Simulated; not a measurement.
# BaMn2Sb2: the cost of one run

Method: DFT PBE, scalar-relativistic, plane waves, PAW.

## Step 1: Starting point

It takes space group I4/mmm (No. 139, tetragonal). The conventional cell has a = 4.544 Å, b = 4.544 Å, c = 12.948 Å, α = 90.00°, β = 90.00°, γ = 90.00°. Around Ba (site symmetry 4/mmm) lie 8 Sb at 3.66 Å and 8 Mn at 3.95 Å. Mn (site symmetry -4m2) has 4 Sb at 2.71 Å as nearest neighbours. Sb (site symmetry 4mm) has 4 Mn at 2.71 Å as nearest neighbours.

Structure file:

```cif
data_structure
_symmetry_space_group_name_H-M 'P 1'
_symmetry_Int_Tables_number 1
_cell_length_a 7.2273
_cell_length_b 7.2273
_cell_length_c 7.2273
_cell_angle_alpha 143.359
_cell_angle_beta 143.359
_cell_angle_gamma 52.787
_cell_volume 133.65
loop_
_atom_site_label
_atom_site_type_symbol
_atom_site_fract_x
_atom_site_fract_y
_atom_site_fract_z
_atom_site_occupancy
Ba1 Ba 0.00000 0.00000 0.00000 1
Mn1 Mn 0.75000 0.25000 0.50000 1
Mn2 Mn 0.25000 0.75000 0.50000 1
Sb1 Sb 0.63541 0.63541 0.00000 1
Sb2 Sb 0.36459 0.36459 0.00000 1
```

This cell comes from an earlier session at PBE: 26.730 Å³/atom at -0.01 GPa, on a 6×6×6 mesh.

## Step 2: Antiferromagnetic, in the cell as typed

Input file input.yaml:

```yaml
crystal:
  lattice:
    - [-2.2717970419, 2.2717970419, 6.4739482979]
    - [2.2717970419, -2.2717970419, 6.4739482979]
    - [2.2717970419, 2.2717970419, -6.4739482979]
  atoms:
    - { symbol: Ba, position: [0.0, 0.0, 0.0] }
    - { symbol: Mn, position: [0.75, 0.25, 0.5], spin: 3.5 }
    - { symbol: Mn, position: [0.25, 0.75, 0.5], spin: -3.5 }
    - { symbol: Sb, position: [0.6354114784, 0.6354114784, 0.0] }
    - { symbol: Sb, position: [0.3645885216, 0.3645885216, 0.0] }
basis:
  ecutwfc: 300
  ecutrho_ratio: 4
kpoints:
  mp_grid: { grid: [6, 6, 6] }
hamiltonian:
  xc: pbe
scf:
  occupations: { method: gaussian, width: 0.05 }
  lower_state_search: "off"
output:
  forces: true
  stress: true
  eigenvalues: true
  populations: true
magnetization:
  spin_polarized: true
```

The run is started by

```
dft run input.yaml --threads 1 --pin off --max-ram 2560MiB --backend cpu --events-out ev --progress --plain --runs-dir out
```

**Question.** How long does this run take on 1 thread of AMD EPYC 7B13 (Zen 3), shared host, and how much memory does it need?

About 29 s, with a peak of 0.52 GiB.
